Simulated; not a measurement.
# C4H6FNSi: molecular dynamics

Aim: follow the molecule's vibrations and see whether its bonds hold. The start is relaxed first. Runs: 150 steps of 0.5 fs at constant energy, with velocities drawn for 300 K; 150 steps of 1 fs under a Nosé-Hoover thermostat at 1000 K. SMILES of the start: C=C=C(F)C1N[SiH2]1.

All numbers below are computed with an electronic-structure code (RKS B3LYP/STO-3G).

## 1. Starting point

Bond lengths: C1–C2 1.351 Å, C2–C3 1.310 Å, C3–F4 1.254 Å, C3–C5 1.470 Å, C5–N6 1.476 Å, C5–Si7 1.859 Å, N6–Si7 1.709 Å, C1–H8 1.036 Å, C1–H9 1.044 Å, C5–H10 1.111 Å, N6–H11 1.017 Å, Si7–H12 1.476 Å, Si7–H13 1.425 Å. Angles (14 of 22 angles, heavy atoms first): C1–C2–C3 179.8°, C2–C3–F4 122.2°, C2–C3–C5 117.8°, F4–C3–C5 120.0°, C3–C5–N6 119.5°, C3–C5–Si7 117.6°, N6–C5–Si7 60.4°, C5–N6–Si7 71.0°, C5–Si7–N6 48.7°, C2–C1–H8 120.0°, C2–C1–H9 115.6°, C3–C5–H10 118.0°, N6–C5–H10 113.9°, Si7–C5–H10 114.8°.

Coordinates:

```xyz
13

C    -0.0642   -2.8884   -0.2565
C    -0.4434   -1.6028   -0.0858
C    -0.8072   -0.3555    0.0837
F    -1.9443    0.0596   -0.2433
C     0.1699    0.5699    0.6754
N    -0.1528    2.0078    0.7661
Si    1.0130    1.7741   -0.4619
H     0.4813   -3.3699    0.4809
H    -0.4242   -3.3545   -1.1190
H     0.8018    0.1974    1.5100
H    -1.0747    2.1820    0.3729
H     0.3065    2.2382   -1.6716
H     2.1586    2.5071   -0.0360
```

## 2. Relaxing the start

input.yaml reads:

```yaml
crystal:
  periodic: [false, false, false]
  atoms:
    - { symbol: C, position_ang: [-0.0642, -2.8884, -0.2565] }
    - { symbol: C, position_ang: [-0.4434, -1.6028, -0.0858] }
    - { symbol: C, position_ang: [-0.8072, -0.3555, 0.0837] }
    - { symbol: F, position_ang: [-1.9443, 0.0596, -0.2433] }
    - { symbol: C, position_ang: [0.1699, 0.5699, 0.6754] }
    - { symbol: "N", position_ang: [-0.1528, 2.0078, 0.7661] }
    - { symbol: Si, position_ang: [1.013, 1.7741, -0.4619] }
    - { symbol: H, position_ang: [0.4813, -3.3699, 0.4809] }
    - { symbol: H, position_ang: [-0.4242, -3.3545, -1.119] }
    - { symbol: H, position_ang: [0.8018, 0.1974, 1.51] }
    - { symbol: H, position_ang: [-1.0747, 2.182, 0.3729] }
    - { symbol: H, position_ang: [0.3065, 2.2382, -1.6716] }
    - { symbol: H, position_ang: [2.1586, 2.5071, -0.036] }
basis:
  gaussian: { orbitals: STO-3G }
hamiltonian:
  xc: b3lyp
relax:
  f_tol: 0.02
  max_steps: 40
scf:
  lower_state_search: "off"
output:
  orbitals: {}
```

Launch:

```console
$ dft run input.yaml --threads 1 --pin off --max-ram 2048MiB --backend cpu --events-out ev --progress --plain --runs-dir out
```

Log (excerpt; [...] marks lines left out):

```text
Warning: RAYON_NUM_THREADS=1 ignored (pool sized by the plan → 1); use --threads N
[...]
Functional definition: B3LYP
[...]
664 factors; integrals over basis functions are off by at most 1.5e-5 eV
[...]
mean field -16121.74062962 eV, -592.4630404301 hartree, gradient 5.6e-6 eV, S^2 0.000000; 0 other end points of the search recorded, 0 dependent functions left out
[...]
reference -16121.74084571 eV, -592.4630483715 hartree; 30, 30 occupied and 15, 15 virtual orbitals, 664 factors
relax step   1: F+E_penalty+E_count = -16121.74062962 eV  Δ(F+E_penalty+E_count) = +0.000e0 eV  max|allowed force component| = 8.331e0 eV/Å  Δτ_max = 0.0000 Å  (15 SCF iters, accepted)
[...]
relax step   3: F+E_penalty+E_count = -16124.14793292 eV  Δ(F+E_penalty+E_count) = -6.077e-1 eV  max|allowed force component| = 7.865e-1 eV/Å  Δτ_max = 0.1948 Å  (20 SCF iters, accepted)
[...]
relax step   5: F+E_penalty+E_count = -16124.38074116 eV  Δ(F+E_penalty+E_count) = -3.538e-2 eV  max|allowed force component| = 8.613e-1 eV/Å  Δτ_max = 0.1946 Å  (18 SCF iters, accepted)
[...]
relax step   7: F+E_penalty+E_count = -16124.46038972 eV  Δ(F+E_penalty+E_count) = -7.748e-2 eV  max|allowed force component| = 6.419e-1 eV/Å  Δτ_max = 0.1671 Å  (19 SCF iters, accepted)
[...]
relax step   9: F+E_penalty+E_count = -16124.49624210 eV  Δ(F+E_penalty+E_count) = -1.665e-2 eV  max|allowed force component| = 2.079e-1 eV/Å  Δτ_max = 0.0711 Å  (20 SCF iters, accepted)
[...]
relax step  10: F+E_penalty+E_count = -16124.50206142 eV  Δ(F+E_penalty+E_count) = -5.819e-3 eV  max|allowed force component| = 3.043e-1 eV/Å  Δτ_max = 0.1920 Å  (19 SCF iters, accepted)
[...]
664 factors; integrals over basis functions are off by at most 2.2e-5 eV
mean field -16124.51763879 eV, -592.5650936348 hartree, gradient 2.6e-6 eV, S^2 0.000000; 0 other end points of the search recorded, 0 dependent functions left out
[...]
reference -16124.51785973 eV, -592.5651017543 hartree; 30, 30 occupied and 15, 15 virtual orbitals, 664 factors
```

## 3. More of the same log: start relaxed

The log, continued:

```text
relax step  11: F+E_penalty+E_count = -16124.51763879 eV  Δ(F+E_penalty+E_count) = -1.558e-2 eV  max|allowed force component| = 1.764e-1 eV/Å  Δτ_max = 0.0853 Å  (19 SCF iters, accepted)
these checks for a lower state are left out or cut short: stability, starts, cluster_reference, orbital_swaps, neighbouring_geometries, increment
664 factors; integrals over basis functions are off by at most 2.0e-5 eV
mean field -16124.51827308 eV, -592.5651169448 hartree, gradient 3.7e-6 eV, S^2 0.000000; 0 other end points of the search recorded, 0 dependent functions left out
the calculation of the forces begins
reference -16124.51849387 eV, -592.5651250586 hartree; 30, 30 occupied and 15, 15 virtual orbitals, 664 factors
relax step  12: F+E_penalty+E_count = -16124.51827308 eV  Δ(F+E_penalty+E_count) = -6.343e-4 eV  max|allowed force component| = 3.295e-1 eV/Å  Δτ_max = 0.1832 Å  (18 SCF iters, accepted)
these checks for a lower state are left out or cut short: stability, starts, cluster_reference, orbital_swaps, neighbouring_geometries, increment
664 factors; integrals over basis functions are off by at most 2.1e-5 eV
mean field evaluation 96: about -16124.6400 eV, gradient 1.5e-2 eV
mean field -16124.52702107 eV, -592.5654384273 hartree, gradient 2.5e-6 eV, S^2 0.000000; 0 other end points of the search recorded, 0 dependent functions left out
the calculation of the forces begins
reference -16124.52724188 eV, -592.5654465420 hartree; 30, 30 occupied and 15, 15 virtual orbitals, 664 factors
relax step  13: F+E_penalty+E_count = -16124.52702107 eV  Δ(F+E_penalty+E_count) = -8.748e-3 eV  max|allowed force component| = 1.887e-1 eV/Å  Δτ_max = 0.0539 Å  (20 SCF iters, accepted)
these checks for a lower state are left out or cut short: stability, starts, cluster_reference, orbital_swaps, neighbouring_geometries, increment
664 factors; integrals over basis functions are off by at most 2.1e-5 eV
mean field -16124.52794311 eV, -592.5654723117 hartree, gradient 2.7e-6 eV, S^2 0.000000; 0 other end points of the search recorded, 0 dependent functions left out
the calculation of the forces begins
reference -16124.52816395 eV, -592.5654804275 hartree; 30, 30 occupied and 15, 15 virtual orbitals, 664 factors
relax step  14: F+E_penalty+E_count = -16124.52794311 eV  Δ(F+E_penalty+E_count) = -9.220e-4 eV  max|allowed force component| = 1.312e-1 eV/Å  Δτ_max = 0.0153 Å  (22 SCF iters, accepted)
these checks for a lower state are left out or cut short: stability, starts, cluster_reference, orbital_swaps, neighbouring_geometries, increment
664 factors; integrals over basis functions are off by at most 2.1e-5 eV
mean field -16124.52590697 eV, -592.5653974848 hartree, gradient 2.6e-6 eV, S^2 0.000000; 0 other end points of the search recorded, 0 dependent functions left out
the calculation of the forces begins
reference -16124.52612772 eV, -592.5654055974 hartree; 30, 30 occupied and 15, 15 virtual orbitals, 664 factors
relax step  15: F+E_penalty+E_count = -16124.52590697 eV  Δ(F+E_penalty+E_count) = +2.036e-3 eV  max|allowed force component| = 3.274e-1 eV/Å  Δτ_max = 0.0210 Å  (21 SCF iters, rejected (line search))
these checks for a lower state are left out or cut short: stability, starts, cluster_reference, orbital_swaps, neighbouring_geometries, increment
664 factors; integrals over basis functions are off by at most 2.1e-5 eV
mean field -16124.52886862 eV, -592.5655063237 hartree, gradient 2.4e-6 eV, S^2 0.000000; 0 other end points of the search recorded, 0 dependent functions left out
the calculation of the forces begins
reference -16124.52908947 eV, -592.5655144397 hartree; 30, 30 occupied and 15, 15 virtual orbitals, 664 factors
relax step  16: F+E_penalty+E_count = -16124.52886862 eV  Δ(F+E_penalty+E_count) = -9.255e-4 eV  max|allowed force component| = 5.250e-2 eV/Å  Δτ_max = 0.0102 Å  (14 SCF iters, accepted)
these checks for a lower state are left out or cut short: stability, starts, cluster_reference, orbital_swaps, neighbouring_geometries, increment
664 factors; integrals over basis functions are off by at most 2.1e-5 eV
mean field evaluation 128: about -16124.5292 eV, gradient 2.6e-6 eV
mean field -16124.52917186 eV, -592.5655174675 hartree, gradient 2.6e-6 eV, S^2 0.000000; 0 other end points of the search recorded, 0 dependent functions left out
the calculation of the forces begins
reference -16124.52939280 eV, -592.5655255869 hartree; 30, 30 occupied and 15, 15 virtual orbitals, 664 factors
relax step  17: F+E_penalty+E_count = -16124.52917186 eV  Δ(F+E_penalty+E_count) = -3.032e-4 eV  max|allowed force component| = 2.280e-2 eV/Å  Δτ_max = 0.0231 Å  (21 SCF iters, accepted)
these checks for a lower state are left out or cut short: stability, starts, cluster_reference, orbital_swaps, neighbouring_geometries, increment
664 factors; integrals over basis functions are off by at most 2.1e-5 eV
mean field -16124.52909653 eV, -592.5655146991 hartree, gradient 2.6e-6 eV, S^2 0.000000; 0 other end points of the search recorded, 0 dependent functions left out
the calculation of the forces begins
reference -16124.52931756 eV, -592.5655228217 hartree; 30, 30 occupied and 15, 15 virtual orbitals, 664 factors
relax step  18: F+E_penalty+E_count = -16124.52909653 eV  Δ(F+E_penalty+E_count) = +7.533e-5 eV  max|allowed force component| = 3.402e-2 eV/Å  Δτ_max = 0.0190 Å  (21 SCF iters, rejected (line search))
these checks for a lower state are left out or cut short: stability, starts, cluster_reference, orbital_swaps, neighbouring_geometries, increment
664 factors; integrals over basis functions are off by at most 2.1e-5 eV
mean field -16124.52934370 eV, -592.5655237826 hartree, gradient 2.2e-6 eV, S^2 0.000000; 0 other end points of the search recorded, 0 dependent functions left out
the calculation of the forces begins
reference -16124.52956472 eV, -592.5655319048 hartree; 30, 30 occupied and 15, 15 virtual orbitals, 664 factors
relax step  19: F+E_penalty+E_count = -16124.52934370 eV  Δ(F+E_penalty+E_count) = -1.718e-4 eV  max|allowed force component| = 1.734e-2 eV/Å  Δτ_max = 0.0095 Å  (14 SCF iters, accepted)
Total energy: -16124.52956472 eV, -592.5655319048 hartree
Atom 0 at    -0.223893    -2.984753    -0.200269 Å, force    -0.000033     0.001573     0.002804 eV/Å
Atom 1 at    -0.416332    -1.690005    -0.099346 Å, force    -0.003000    -0.005471    -0.009761 eV/Å
Atom 2 at    -0.587659    -0.380522     0.014538 Å, force     0.000393     0.014447    -0.000277 eV/Å
Atom 3 at    -1.780282     0.239779    -0.358401 Å, force     0.009370    -0.003909     0.006966 eV/Å
Atom 4 at     0.416647     0.637143     0.560579 Å, force    -0.001116     0.005326    -0.017336 eV/Å
Atom 5 at    -0.270194     1.979524     1.013531 Å, force     0.002892    -0.002640     0.011569 eV/Å
Atom 6 at     0.856668     2.141716    -0.405264 Å, force    -0.007607    -0.006920    -0.002389 eV/Å
Atom 7 at    -0.468790    -3.684382     0.615810 Å, force    -0.003370    -0.005414     0.001750 eV/Å
Atom 8 at     0.194198    -3.452671    -1.106954 Å, force     0.002604     0.000663     0.002058 eV/Å
Atom 9 at     1.110473     0.218984     1.305140 Å, force    -0.002492     0.000371     0.006098 eV/Å
Atom 10 at    -1.243844     1.829688     0.570590 Å, force     0.000308     0.000573    -0.003530 eV/Å
Atom 11 at     0.340139     2.273901    -1.747535 Å, force    -0.001110    -0.001818    -0.001114 eV/Å
Atom 12 at     2.093169     2.836600    -0.147518 Å, force     0.003161     0.003220     0.003161 eV/Å
Dipole moment:     0.186207     0.014255    -0.380204 e Å
Checks for a lower state left out: stability, starts, cluster_reference, orbital_swaps, neighbouring_geometries, increment
```

It took 59 s on 1 thread of Arm Neoverse V1, shared host; peak memory 0.14 GiB.

Relaxation path:

```tsv
step	energy from step 1 (eV)	largest force component (eV/Å)
1	0.0000	8.3312
2	-1.7996	1.8743
3	-2.4073	0.7865
4	-2.6047	0.5149
5	-2.6401	0.8613
6	-2.6423	0.8471
7	-2.7198	0.6419
8	-2.7390	0.6084
9	-2.7556	0.2079
10	-2.7614	0.3043
11	-2.7770	0.1764
12	-2.7776	0.3295
13	-2.7864	0.1887
14	-2.7873	0.1312
15x	-2.7853	0.3274
16	-2.7882	0.0525
17	-2.7885	0.0228
18x	-2.7885	0.0340
19	-2.7887	0.0173
```

Step 1 is the start. 2 steps were tried and not accepted (marked x).

After: Bond lengths: C1–C2 1.313 Å, C2–C3 1.326 Å, C3–F4 1.395 Å, C3–C5 1.531 Å, C5–N6 1.574 Å, C5–Si7 1.841 Å, N6–Si7 1.819 Å, C1–H8 1.102 Å, C1–H9 1.103 Å, C5–H10 1.100 Å, N6–H11 1.080 Å, Si7–H12 1.444 Å, Si7–H13 1.442 Å. Angles (14 of 22 angles, heavy atoms first): C1–C2–C3 178.9°, C2–C3–F4 121.8°, C2–C3–C5 127.1°, F4–C3–C5 111.1°, C3–C5–N6 112.5°, C3–C5–Si7 120.9°, N6–C5–Si7 63.8°, C5–N6–Si7 65.3°, C5–Si7–N6 50.9°, C2–C1–H8 122.4°, C2–C1–H9 122.5°, C3–C5–H10 113.7°, N6–C5–H10 113.9°, Si7–C5–H10 121.0°.

## 4. Run 1

150 steps of 0.5 fs at constant energy, with velocities drawn for 300 K, from the relaxed start.

input.yaml reads:

```yaml
crystal:
  periodic: [false, false, false]
  atoms:
    - { symbol: C, position_ang: [-0.223893, -2.984753, -0.200269] }
    - { symbol: C, position_ang: [-0.416332, -1.690005, -0.099346] }
    - { symbol: C, position_ang: [-0.587659, -0.380522, 0.014538] }
    - { symbol: F, position_ang: [-1.780282, 0.239779, -0.358401] }
    - { symbol: C, position_ang: [0.416647, 0.637143, 0.560579] }
    - { symbol: "N", position_ang: [-0.270194, 1.979524, 1.013531] }
    - { symbol: Si, position_ang: [0.856668, 2.141716, -0.405264] }
    - { symbol: H, position_ang: [-0.46879, -3.684382, 0.61581] }
    - { symbol: H, position_ang: [0.194198, -3.452671, -1.106954] }
    - { symbol: H, position_ang: [1.110473, 0.218984, 1.30514] }
    - { symbol: H, position_ang: [-1.243844, 1.829688, 0.57059] }
    - { symbol: H, position_ang: [0.340139, 2.273901, -1.747535] }
    - { symbol: H, position_ang: [2.093169, 2.8366, -0.147518] }
basis:
  gaussian: { orbitals: STO-3G }
hamiltonian:
  xc: b3lyp
md:
  timestep: 0.5
  n_steps: 150
  ensemble: nve
  temperature: 300.0
  initial_velocities: maxwell_boltzmann
  seed: 581463
scf:
  lower_state_search: "off"
```

Launch:

```console
$ dft run input.yaml --threads 1 --pin off --max-ram 2048MiB --backend cpu --events-out ev --progress --plain --runs-dir out
```

Log (excerpt; [...] marks lines left out):

```text
Warning: RAYON_NUM_THREADS=1 ignored (pool sized by the plan → 1); use --threads N
[...]
[... 1 set-up line as earlier in the session ...]
[...]
665 factors; integrals over basis functions are off by at most 1.4e-5 eV
[...]
mean field -16124.52938263 eV, -592.5655252131 hartree, gradient 5.3e-6 eV, S^2 0.000000; 0 other end points of the search recorded, 0 dependent functions left out
[...]
reference -16124.52960392 eV, -592.5655333453 hartree; 30, 30 occupied and 15, 15 virtual orbitals, 665 factors
md step     0: t =     0.00 fs  T =   300.0 K  F+E_penalty+E_count = -16124.52938263 eV  E_kin = 0.426558 eV  conserved = -16124.10282463 eV  (15 SCF iters)
[...]
md step    18: t =     9.00 fs  T =   105.2 K  F+E_penalty+E_count = -16124.25112398 eV  E_kin = 0.149565 eV  conserved = -16124.10155892 eV  (22 SCF iters)
[...]
md step    36: t =    18.00 fs  T =   131.0 K  F+E_penalty+E_count = -16124.28722944 eV  E_kin = 0.186243 eV  conserved = -16124.10098635 eV  (22 SCF iters)
[...]
md step    54: t =    27.00 fs  T =   146.6 K  F+E_penalty+E_count = -16124.30886288 eV  E_kin = 0.208407 eV  conserved = -16124.10045584 eV  (22 SCF iters)
[...]
md step    72: t =    36.00 fs  T =   130.4 K  F+E_penalty+E_count = -16124.28627230 eV  E_kin = 0.185346 eV  conserved = -16124.10092588 eV  (21 SCF iters)
md step    73: t =    36.50 fs  T =   119.8 K  F+E_penalty+E_count = -16124.27098974 eV  E_kin = 0.170292 eV  conserved = -16124.10069748 eV  (14 SCF iters)
md step    74: t =    37.00 fs  T =   116.1 K  F+E_penalty+E_count = -16124.26578136 eV  E_kin = 0.165083 eV  conserved = -16124.10069815 eV  (14 SCF iters)
```

## 5. More of the same log: dynamics from the start

Output, continued (excerpt; [...] marks lines left out):

```text
md step    75: t =    37.50 fs  T =   119.4 K  F+E_penalty+E_count = -16124.27063232 eV  E_kin = 0.169703 eV  conserved = -16124.10092937 eV  (14 SCF iters)
[...]
md step    94: t =    47.00 fs  T =   115.0 K  F+E_penalty+E_count = -16124.26413577 eV  E_kin = 0.163582 eV  conserved = -16124.10055330 eV  (14 SCF iters)
[...]
md step   113: t =    56.50 fs  T =   124.0 K  F+E_penalty+E_count = -16124.27695783 eV  E_kin = 0.176244 eV  conserved = -16124.10071407 eV  (15 SCF iters)
[...]
md step   132: t =    66.00 fs  T =   122.4 K  F+E_penalty+E_count = -16124.27475250 eV  E_kin = 0.174049 eV  conserved = -16124.10070329 eV  (14 SCF iters)
[...]
md step   149: t =    74.50 fs  T =   150.6 K  F+E_penalty+E_count = -16124.31575172 eV  E_kin = 0.214155 eV  conserved = -16124.10159634 eV  (22 SCF iters)
[...]
Atom 5 at    -0.272768     1.999757     1.042024 Å, force    -0.066655    -0.222076    -1.079939 eV/Å
Atom 6 at     0.876449     2.089009    -0.430726 Å, force    -0.258784     0.008886     0.938299 eV/Å
Atom 7 at    -0.402807    -3.716727     0.547257 Å, force     0.212274     0.919810    -0.303354 eV/Å
Atom 8 at     0.223157    -3.402522    -1.133765 Å, force     0.434165     0.107050    -0.498102 eV/Å
Atom 9 at     1.053301     0.188294     1.306361 Å, force     0.458248    -0.328684     0.574150 eV/Å
Atom 10 at    -1.293729     1.893279     0.620143 Å, force     1.072219    -0.011082     0.169596 eV/Å
Atom 11 at     0.480880     2.313674    -1.806603 Å, force    -0.325550    -0.251761     0.156643 eV/Å
Atom 12 at     2.157996     2.730062    -0.192399 Å, force    -0.240565    -0.171760     0.194461 eV/Å
Dipole moment:     0.127993    -0.035813    -0.379273 e Å
Checks for a lower state left out: stability, starts, cluster_reference, orbital_swaps, neighbouring_geometries, increment
```

It took 6.5 min on 1 thread of Arm Neoverse V1, shared host; peak memory 0.1 GiB.

## 6. Frames and traces

One step in 11; energies are changes from step 0:

```tsv
time (fs)	T (K)	potential energy change (meV/atom)	total energy change (meV/atom)
0.0	300	0.0	0.00
5.5	159	15.5	0.08
11.0	111	20.7	0.10
16.5	112	20.7	0.17
22.0	131	18.7	0.20
27.5	152	16.4	0.17
33.0	166	14.7	0.11
38.5	135	18.1	0.08
44.0	132	18.4	0.05
49.5	203	10.7	0.04
55.0	164	14.9	0.10
60.5	130	18.7	0.13
66.0	122	19.6	0.16
71.5	132	18.5	0.15
75.0	144	17.2	0.11
```

time (fs), T (K) and a bar:
```
      0.0        300 ##############################
      3.5        194 ##############
      6.5        105 ##
     10.0        125 ####
     13.0        110 ##
     16.5        112 ###
     19.5        175 ############
     23.0        157 #########
     26.0        163 ##########
     29.5        207 ################
     32.5        159 #########
     36.0        130 #####
     39.0        139 ######
     42.5         95 
     45.5        117 ###
     49.0        193 ##############
     52.0        175 ############
     55.5        148 ########
     58.5        140 #######
     62.0        136 ######
     65.0        141 #######
     68.5        162 ##########
     71.5        132 ######
     75.0        144 #######
```

[end of part 1 of 2]
